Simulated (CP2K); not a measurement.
**C2H3BF (SMILES C=[C]BF) at UMP2/ccGRB-D (core potential, ngrids 5)**

What is the vertical doublet–quartet gap of C2H3BF at UMP2/ccGRB-D (core potential, ngrids 5)? 

The calculation is run with CP2K 2026.2.

1 further run of the same task is left out (it didn't finish).

### Step 1. The structure to begin with

C2H3BF: 7 atoms, total charge 0, spin state doublet. SMILES: `C=[C]BF`. The coordinates come from a GFN2-xTB relaxation.

Bond lengths: C1–C2 1.284 Å, C2–B3 1.482 Å, B3–F4 1.336 Å, C1–H5 1.085 Å, C1–H6 1.085 Å, B3–H7 1.175 Å. Angles: C1–C2–B3 178.7°, C2–B3–F4 119.5°, C2–C1–H5 123.1°, C2–C1–H6 123.2°, C2–B3–H7 123.2°, F4–B3–H7 117.2°, H5–C1–H6 113.7°.

### Step 2. A single-point energy at UMP2/ccGRB-D (core potential, ngrids 5)

The input, molecule.xyz:

```xyz
7

C     -0.739240     1.166810     0.113650
C     -0.055700     0.085330     0.002100
B      0.727900    -1.161970    -0.160850
F      1.279660    -1.738220     0.911270
H     -0.299040     2.156100     0.042360
H     -1.809590     1.177770     0.290350
H      0.896010    -1.685820    -1.198900
```

The input, calc.inp:

```
&GLOBAL
  PROJECT calc
  RUN_TYPE ENERGY
  PRINT_LEVEL MEDIUM
&END GLOBAL

&FORCE_EVAL
  METHOD QS
  &DFT
    BASIS_SET_FILE_NAME BASIS_ccGRB_UZH
    POTENTIAL_FILE_NAME POTENTIAL_UZH
    CHARGE 0
    MULTIPLICITY 2
    UKS T
    ! Quickstep
    &QS
      METHOD GAPW
      EPS_DEFAULT 1.0E-10
    &END QS
    ! real-space grids
    &MGRID
      CUTOFF 250
      REL_CUTOFF 50
      NGRIDS 5
    &END MGRID
    ! isolated system
    &POISSON
      PERIODIC NONE
      POISSON_SOLVER MULTIPOLE
    &END POISSON
    ! SCF settings
    &SCF
      SCF_GUESS ATOMIC
      EPS_SCF 1.0E-06
      MAX_SCF 40
      &OT ON
        MINIMIZER CG
        PRECONDITIONER FULL_SINGLE_INVERSE
      &END OT
      &OUTER_SCF
        EPS_SCF 1.0E-06
        MAX_SCF 5
      &END OUTER_SCF
    &END SCF
    ! functional
    &XC
      &XC_FUNCTIONAL NONE
      &END XC_FUNCTIONAL
      &HF
        FRACTION 1
        &SCREENING
          EPS_SCHWARZ 1.0E-09
          SCREEN_ON_INITIAL_P F
        &END SCREENING
        &INTERACTION_POTENTIAL
          POTENTIAL_TYPE COULOMB
        &END INTERACTION_POTENTIAL
        &MEMORY
          MAX_MEMORY 1050
        &END MEMORY
      &END HF
      &WF_CORRELATION
        &MP2
          METHOD DIRECT_CANONICAL
        &END MP2
        MEMORY 900
      &END WF_CORRELATION
    &END XC
    &PRINT
      &MOMENTS
        PERIODIC F
        REFERENCE COM
        MAX_MOMENT 1
      &END MOMENTS
      &MO_CUBES
        NLUMO 1
        NHOMO -1
        WRITE_CUBE F
      &END MO_CUBES
      &HIRSHFELD OFF
      &END HIRSHFELD
    &END PRINT
  &END DFT
  ! atoms, cell and kinds
  &SUBSYS
    ! box in angstrom
    &CELL
      ABC [angstrom] 10.1 10.9 9.1
      PERIODIC NONE
    &END CELL
    &TOPOLOGY
      COORD_FILE_NAME molecule.xyz
      COORD_FILE_FORMAT XYZ
      &CENTER_COORDINATES
      &END CENTER_COORDINATES
    &END TOPOLOGY
    &KIND C
      BASIS_SET ccGRB-D-q4
      POTENTIAL GTH-PBE0-q4
    &END KIND
    &KIND B
      BASIS_SET ccGRB-D-q3
      POTENTIAL GTH-PBE0-q3
    &END KIND
    &KIND F
      BASIS_SET ccGRB-D-q7
      POTENTIAL GTH-PBE0-q7
    &END KIND
    &KIND H
      BASIS_SET ccGRB-D-q1
      POTENTIAL GTH-PBE0-q1
    &END KIND
  &END SUBSYS
&END FORCE_EVAL
```

Launch:

```sh
$ OMP_NUM_THREADS=1 cp2k.psmp -i calc.inp > calc.out 2>&1
```

Output:

```text
CP2K| version string:                                       CP2K version 2026.2
[...]
 GLOBAL| Method name                                                        CP2K
[...]
 GLOBAL| Run type                                                         ENERGY
[...]
 DFT| Spin unrestricted (spin-polarized) Kohn-Sham calculation               UKS
 DFT| Multiplicity                                                             2
[...]
 DFT| Charge                                                                   0
[...]
 QS| Method:                                                                GAPW
[...]
 QS| Density cutoff [a.u.]:                                                125.0
[...]
 QS| Relative density cutoff [a.u.]:                                        25.0
[...]
                             - Atoms:                                          7
[...]
                             - Spherical basis functions:                     67
[...]
 Number of electrons:                                                         11
[...]
     1 OT CG       0.80E-01    1.5     0.09953409       -36.8498871902 -3.68E+01
[...]
    11 OT CG       0.59E+00    0.4     0.00000067       -39.3229545927 -6.51E-10
  *** SCF run converged in    11 steps ***
[...]
  Overlap energy of the core charge distribution:               0.00000543459205
  Self energy of the core charge distribution:               -102.68394900019800
  Core Hamiltonian energy:                                     29.91711539465894
  Hartree energy:                                              50.92513365999059
  Exchange-correlation energy:                                  0.00000000000000
  Hartree-Fock Exchange energy:                                -9.52126603868458
[...]
                     Mulliken Population Analysis
 #  Atom  Element  Kind  Atomic population (alpha,beta) Net charge  Spin moment
       1     C        1         1.808011     2.338449    -0.146460    -0.530439
       2     C        1         2.558067     1.318591     0.123342     1.239477
       3     B        2         1.548657     1.437659     0.013684     0.110998
       4     F        3         3.581212     3.561327    -0.142539     0.019885
       5     H        4         0.514412     0.431035     0.054553     0.083377
       6     H        4         0.514311     0.431089     0.054601     0.083222
       7     H        4         0.475330     0.481851     0.042819    -0.006520
 # Total charge and spin       11.000000    10.000000    -0.000000     1.000000
[...]
  Dipole moment [Debye]
    X= -0.1117209E+01 Y=  0.1506978E+01 Z= -0.8272926E+00  Total=      2.0502563
[...]
 HOMO - LUMO gap [eV] :   12.539672
[...]
 ENERGY| Total FORCE_EVAL ( QS ) energy [hartree]            -39.788635916953460
[...]
```

Wall time 39 s (1 thread of Arm Neoverse V1, shared host); peak memory 0.5 GiB.

### Step 3. The quartet, same level

molecule.xyz is that of step 2.

The input, job.inp:

```
&FORCE_EVAL
  METHOD QUICKSTEP
  &DFT
    BASIS_SET_FILE_NAME BASIS_ccGRB_UZH
    POTENTIAL_FILE_NAME POTENTIAL_UZH
    CHARGE 0
    MULTIPLICITY 4
    SPIN_POLARIZED T
    &QS
      METHOD GAPW
      EPS_DEFAULT 1.0E-10
    &END QS
    &MGRID
      CUTOFF 250
      REL_CUTOFF 50
      NGRIDS 5
    &END MGRID
    &POISSON
      PERIODIC NONE
      POISSON_SOLVER MULTIPOLE
    &END POISSON
    ! SCF settings
    &SCF
      SCF_GUESS ATOMIC
      EPS_SCF 1.0E-06
      MAX_SCF 30
      &OT ON
        MINIMIZER DIIS
        PRECONDITIONER FULL_ALL
      &END OT
      &OUTER_SCF
        EPS_SCF 1.0E-06
        MAX_SCF 8
      &END OUTER_SCF
    &END SCF
    ! exchange and correlation
    &XC
      &XC_FUNCTIONAL NONE
      &END XC_FUNCTIONAL
      ! exact exchange
      &HF
        FRACTION 1
        &SCREENING
          EPS_SCHWARZ 1.0E-09
          SCREEN_ON_INITIAL_P F
        &END SCREENING
        &INTERACTION_POTENTIAL
          POTENTIAL_TYPE COULOMB
        &END INTERACTION_POTENTIAL
        &MEMORY
          MAX_MEMORY 1050
        &END MEMORY
      &END HF
      ! correlation from orbitals
      &WF_CORRELATION
        &MP2
          METHOD DIRECT_CANONICAL
        &END MP2
        MEMORY 900
      &END WF_CORRELATION
    &END XC
    &PRINT
      &MOMENTS
        PERIODIC F
        REFERENCE COM
        MAX_MOMENT 1
      &END MOMENTS
      &MO_CUBES
        NLUMO 1
        NHOMO -1
        WRITE_CUBE F
      &END MO_CUBES
      &HIRSHFELD OFF
      &END HIRSHFELD
    &END PRINT
  &END DFT
  &SUBSYS
    &CELL
      ABC [angstrom] 10.1 10.9 9.1
      PERIODIC NONE
    &END CELL
    &TOPOLOGY
      COORD_FILE_NAME molecule.xyz
      COORD_FILE_FORMAT XYZ
      &CENTER_COORDINATES
      &END CENTER_COORDINATES
    &END TOPOLOGY
    &KIND C
      BASIS_SET ccGRB-D-q4
      POTENTIAL GTH-PBE0-q4
    &END KIND
    &KIND B
      BASIS_SET ccGRB-D-q3
      POTENTIAL GTH-PBE0-q3
    &END KIND
    &KIND F
      BASIS_SET ccGRB-D-q7
      POTENTIAL GTH-PBE0-q7
    &END KIND
    &KIND H
      BASIS_SET ccGRB-D-q1
      POTENTIAL GTH-PBE0-q1
    &END KIND
  &END SUBSYS
&END FORCE_EVAL

&GLOBAL
  PROJECT job
  RUN_TYPE ENERGY
  PRINT_LEVEL MEDIUM
&END GLOBAL
```

Launch:

```sh
$ OMP_NUM_THREADS=1 cp2k.psmp job.inp > job.out
```

Output:

```text
CP2K| version string:                                       CP2K version 2026.2
[...]
 GLOBAL| Method name                                                        CP2K
[...]
 GLOBAL| Run type                                                         ENERGY
[...]
 DFT| Spin unrestricted (spin-polarized) Kohn-Sham calculation               UKS
 DFT| Multiplicity                                                             4
[...]
 DFT| Charge                                                                   0
[...]
 QS| Method:                                                                GAPW
[...]
 QS| Density cutoff [a.u.]:                                                125.0
[...]
 QS| Relative density cutoff [a.u.]:                                        25.0
[...]
                             - Atoms:                                          7
[...]
                             - Spherical basis functions:                     67
[...]
 Number of electrons:                                                         12
[...]
     1 OT DIIS     0.15E+00    1.5     0.07945254       -36.9967922034 -3.70E+01
[...]
    28 OT DIIS     0.15E+00    0.4     0.00000078       -39.1870633035 -6.06E-10
  *** SCF run converged in    28 steps ***
[...]
  Overlap energy of the core charge distribution:               0.00000543459205
  Self energy of the core charge distribution:               -102.68394900019800
  Core Hamiltonian energy:                                     30.33416314461149
  Hartree energy:                                              50.65581285843635
  Exchange-correlation energy:                                  0.00000000000000
  Hartree-Fock Exchange energy:                                -9.62967841458936
[...]
                     Mulliken Population Analysis
 #  Atom  Element  Kind  Atomic population (alpha,beta) Net charge  Spin moment
       1     C        1         2.589728     1.551636    -0.141365     1.038092
       2     C        1         2.861622     1.010921     0.127457     1.850701
       3     B        2         1.531757     1.453372     0.014871     0.078385
       4     F        3         3.586522     3.558894    -0.145416     0.027627
       5     H        4         0.469113     0.474516     0.056370    -0.005403
       6     H        4         0.469062     0.474620     0.056318    -0.005558
       7     H        4         0.492195     0.476040     0.031765     0.016155
 # Total charge and spin       12.000000     9.000000    -0.000000     3.000000
[...]
  Dipole moment [Debye]
    X= -0.1245189E+01 Y=  0.1708641E+01 Z= -0.8023515E+00  Total=      2.2613530
[...]
 HOMO - LUMO gap [eV] :   14.083725
[...]
 ENERGY| Total FORCE_EVAL ( QS ) energy [hartree]            -39.616514038097151
[...]
```

Wall time 18 s (1 thread of Arm Neoverse V1, shared host); peak memory 0.5 GiB.

### Step 4. What came out

At UMP2/ccGRB-D (core potential, ngrids 5):

| quantity | value |
| --- | --- |
| doublet: total energy | -39.78864 Eh |
| doublet: dipole moment (of the density that the program reports) | 2.05 D |
| doublet: HOMO energy (Hartree–Fock orbitals) (highest over α and β) | -10.53 eV |
| doublet: LUMO energy (Hartree–Fock orbitals) (lowest over α and β) | 1.19 eV |
| doublet: correlation energy | -465.7 mEh |
| doublet: ⟨S²⟩ of the reference determinant | 0.892 |
| quartet: total energy | -39.61651 Eh |
| quartet: dipole moment (of the density that the program reports) | 2.26 D |
| quartet: HOMO energy (Hartree–Fock orbitals) (highest over α and β) | -7.12 eV |
| quartet: LUMO energy (Hartree–Fock orbitals) (lowest over α and β) | 0.56 eV |
| quartet: correlation energy | -429.5 mEh |
| quartet: ⟨S²⟩ of the reference determinant | 3.773 |
| vertical energy of the quartet above the doublet | 4.684 eV |

At this shape the quartet lies 4.68 eV (108 kcal/mol) above the doublet. ⟨S²⟩ (doublet) is 0.89 where a pure doublet has 0.75: the reference is spin-contaminated.
